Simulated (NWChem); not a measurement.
## Total energies of imidazole (C3H4N2)

```
N
H 1 1.0129
C 1 1.3670 2 126.54
N 3 1.3129 1 111.64 2 180.00
C 4 1.3731 3 105.58 1 0.00
C 5 1.3777 4 110.56 3 0.00
H 6 1.0871 5 132.56 4 180.00
H 5 1.0896 4 121.76 3 180.00
H 3 1.0906 4 126.13 5 180.00
```
Charge 0, spin multiplicity 1.

Everything below was run with NWChem. Structure: optimised with B3LYP/def2-SVP, a minimum by its harmonic frequencies.

Basis set: def2-SVP (90 functions).

| method | total energy (Ha) | relative cost |
|---|---|---|
| RHF | -224.64750 | 1 |
| MP2 | -225.36739 | under 3 |
| B2PLYP | -225.81847 | under 3 |
| PBE | -225.78559 | under 3 |
| B3LYP | -226.05442 | under 3 |
| LC-wPBE (omega 0.3 per bohr) | -225.86519 | 20 |
| CCSD(T) | -225.42237 | 60 |

Total energies of different functionals aren't comparable as a measure of quality: only differences taken within one method are. The cost column gives rough processor time relative to RHF; each entry includes its own SCF.

The correlated methods keep 5 core orbitals frozen. B3LYP has NWChem's definition, with VWN1-RPA local correlation. GW and range-separated runs recompute their integrals, the others keep them in memory, which bears on the times. Coupled-cluster values serve here as a point of comparison, not as the truth.
